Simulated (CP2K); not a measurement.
# GFN2-xTB run of C3H5B− (SMILES B[C-]1[CH]C1)

What is the energy difference between two shapes of C3H5B− at GFN2-xTB? 

The results are computed with CP2K 2026.2.

## (1) The system as given

C3H5B− has 9 atoms, charge -1, and is taken as a doublet. SMILES: `B[C-]1[CH]C1`. Geometry: relaxed at GFN2-xTB.

Bond lengths: B1–C2 1.461 Å, C2–C3 1.384 Å, C2–C4 1.509 Å, C3–C4 1.489 Å, B1–H5 1.206 Å, B1–H6 1.208 Å, C3–H7 1.082 Å, C4–H8 1.099 Å, C4–H9 1.104 Å. Some angles: B1–C2–C3 153.9°, B1–C2–C4 144.2°, C3–C2–C4 61.8°, C2–C3–C4 63.2°, C2–C4–C3 55.0°, C2–B1–H5 121.6°, C2–B1–H6 122.1°, C2–C3–H7 136.0°, C4–C3–H7 130.7°, C2–C4–H8 121.2°.

## (2) The energy at GFN2-xTB

molecule.inp reads:

```
&GLOBAL
  PROJECT_NAME molecule
  RUN_TYPE ENERGY
  PRINT_LEVEL MEDIUM
&END GLOBAL
&FORCE_EVAL
  METHOD QUICKSTEP
  &DFT
    CHARGE -1
    MULTIPLICITY 2
    UKS T
    &QS
      METHOD XTB
      EPS_DEFAULT 1.0E-10
      &XTB
        GFN_TYPE TBLITE
        &TBLITE
          METHOD GFN2
        &END TBLITE
        CHECK_ATOMIC_CHARGES F
      &END XTB
    &END QS
    &POISSON
      PERIODIC NONE
      POISSON_SOLVER ANALYTIC
    &END POISSON
    &SCF
      SCF_GUESS ATOMIC
      EPS_SCF 1.0E-07
      MAX_SCF 150
      ADDED_MOS 8
      &DIAGONALIZATION
        ALGORITHM STANDARD
      &END DIAGONALIZATION
      &MIXING
        METHOD DIRECT_P_MIXING
        ALPHA 0.4
      &END MIXING
      &SMEAR ON
        METHOD FERMI_DIRAC
        ELECTRONIC_TEMPERATURE [K] 300
      &END SMEAR
    &END SCF
    &PRINT
      &MOMENTS
        PERIODIC F
        REFERENCE COM
        MAX_MOMENT 1
      &END MOMENTS
      &MO ON
        ENERGIES T
        OCCUPATION_NUMBERS T
        NDIGITS 6
        &EACH
          QS_SCF 0
        &END EACH
        ADD_LAST NUMERIC
      &END MO
      &HIRSHFELD OFF
      &END HIRSHFELD
    &END PRINT
  &END DFT
  &SUBSYS
    &CELL
      ABC [angstrom] 20.1 20.3 17.8
      PERIODIC NONE
    &END CELL
    &COORD
      B     -1.021830     1.248840     0.353800
      C     -0.036140     0.261770    -0.080600
      C      1.091680    -0.149420    -0.770080
      C      0.311630    -1.206740    -0.068920
      H     -0.913170     2.416570     0.072240
      H     -1.976950     0.948080     1.029160
      H      2.148100     0.081960    -0.743430
      H     -0.258960    -1.932450    -0.665380
      H      0.655640    -1.668610     0.873220
    &END COORD
    &TOPOLOGY
      &CENTER_COORDINATES
      &END CENTER_COORDINATES
    &END TOPOLOGY
  &END SUBSYS
&END FORCE_EVAL
```

Run with:

```bash
OMP_NUM_THREADS=1 cp2k.psmp -i molecule.inp -o molecule.out
```

What it wrote (excerpt; [...] marks lines left out):

```text
CP2K| version string:                                       CP2K version 2026.2
[...]
 GLOBAL| Method name                                                        CP2K
[...]
 GLOBAL| Run type                                                         ENERGY
[...]
                             - Atoms:                                          9
[...]
                             - Spherical basis functions:                     21
[...]
 Number of electrons:                                                         11
[...]
  *** SCF run converged in    18 steps ***
[...]
  Fermi energy:                                                -0.03924011242946
[...]
 TB_DIPOLE| Moment [Debye]          1.22871162      -1.42274174      -0.83481914
 TB_DIPOLE| Derivative [a.u.]       0.00000000       0.00000000       0.00000000
[...]
 ENERGY| Total FORCE_EVAL ( QS ) energy [hartree]            -10.255511573410322
[...]
```

Run time: 0.24 s. Hardware: 1 thread of Arm Neoverse V2, shared host.

## (3) The distorted shape

calc.inp reads:

```
&GLOBAL
   PROJECT_NAME calc
   RUN_TYPE ENERGY
   PRINT_LEVEL MEDIUM
&END GLOBAL

&FORCE_EVAL
   METHOD QUICKSTEP
   &DFT
      CHARGE -1
      MULTIPLICITY 2
      UKS T
      &QS
         METHOD XTB
         EPS_DEFAULT 1.0E-10
         &XTB
            GFN_TYPE TBLITE
            &TBLITE
               METHOD GFN2
            &END TBLITE
            CHECK_ATOMIC_CHARGES F
         &END XTB
      &END QS
      &POISSON
         PERIODIC NONE
         POISSON_SOLVER ANALYTIC
      &END POISSON
      &SCF
         SCF_GUESS ATOMIC
         EPS_SCF 1.0E-07
         MAX_SCF 150
         ADDED_MOS 8
         &DIAGONALIZATION
            ALGORITHM STANDARD
         &END DIAGONALIZATION
         &MIXING
            METHOD DIRECT_P_MIXING
            ALPHA 0.4
         &END MIXING
         &SMEAR ON
            METHOD FERMI_DIRAC
            ELECTRONIC_TEMPERATURE [K] 300
         &END SMEAR
      &END SCF
      &PRINT
         &MOMENTS
            PERIODIC F
            REFERENCE COM
            MAX_MOMENT 1
         &END MOMENTS
         &MO ON
            ENERGIES T
            OCCUPATION_NUMBERS T
            NDIGITS 6
            &EACH
               QS_SCF 0
            &END EACH
            ADD_LAST NUMERIC
         &END MO
         &HIRSHFELD OFF
         &END HIRSHFELD
      &END PRINT
   &END DFT
   # atoms, cell and kinds
   &SUBSYS
      &CELL
         ABC 20.1 20.3 17.7
         PERIODIC NONE
      &END CELL
      &COORD
         B     -1.041721     1.248158     0.357956
         C      0.005007     0.234085    -0.133397
         C      1.087391    -0.168897    -0.766249
         C      0.267450    -1.219288    -0.102817
         H     -0.937683     2.422355    -0.034489
         H     -1.936908     1.088864     0.963501
         H      2.197029     0.052010    -0.724348
         H     -0.285764    -1.920010    -0.647517
         H      0.669279    -1.597008     0.878070
      &END COORD
      &TOPOLOGY
         &CENTER_COORDINATES
         &END CENTER_COORDINATES
      &END TOPOLOGY
   &END SUBSYS
&END FORCE_EVAL
```

Run with:

```bash
OMP_NUM_THREADS=1 cp2k.psmp calc.inp > calc.out
```

What it wrote (excerpt; [...] marks lines left out):

```text
CP2K| version string:                                       CP2K version 2026.2
[...]
 GLOBAL| Method name                                                        CP2K
[...]
 GLOBAL| Run type                                                         ENERGY
[...]
                             - Atoms:                                          9
[...]
                             - Spherical basis functions:                     21
[...]
 Number of electrons:                                                         11
[...]
  *** SCF run converged in    16 steps ***
[...]
  Fermi energy:                                                -0.02622551531949
[...]
 TB_DIPOLE| Moment [Debye]          0.77058783      -1.89507081      -0.62390796
 TB_DIPOLE| Derivative [a.u.]       0.00000000       0.00000000       0.00000000
[...]
 ENERGY| Total FORCE_EVAL ( QS ) energy [hartree]            -10.236743827914394
[...]
```

Run time: 0.24 s. Hardware: 1 thread of Arm Neoverse V2, shared host.

## (4) Outcome

At GFN2-xTB:

| quantity | value |
| --- | --- |
| first shape: total energy | -10.25551 Eh |
| first shape: HOMO energy (highest over α and β) | -1.32 eV |
| first shape: LUMO energy (lowest over α and β) | -0.82 eV |
| distorted shape: total energy | -10.23674 Eh |
| distorted shape: HOMO energy (highest over α and β) | -0.96 eV |
| distorted shape: LUMO energy (lowest over α and β) | -0.47 eV |
| energy change with the atoms displaced | 0.511 eV |

In words: With the atoms displaced the energy rises by 0.51 eV (49.3 kJ/mol). 
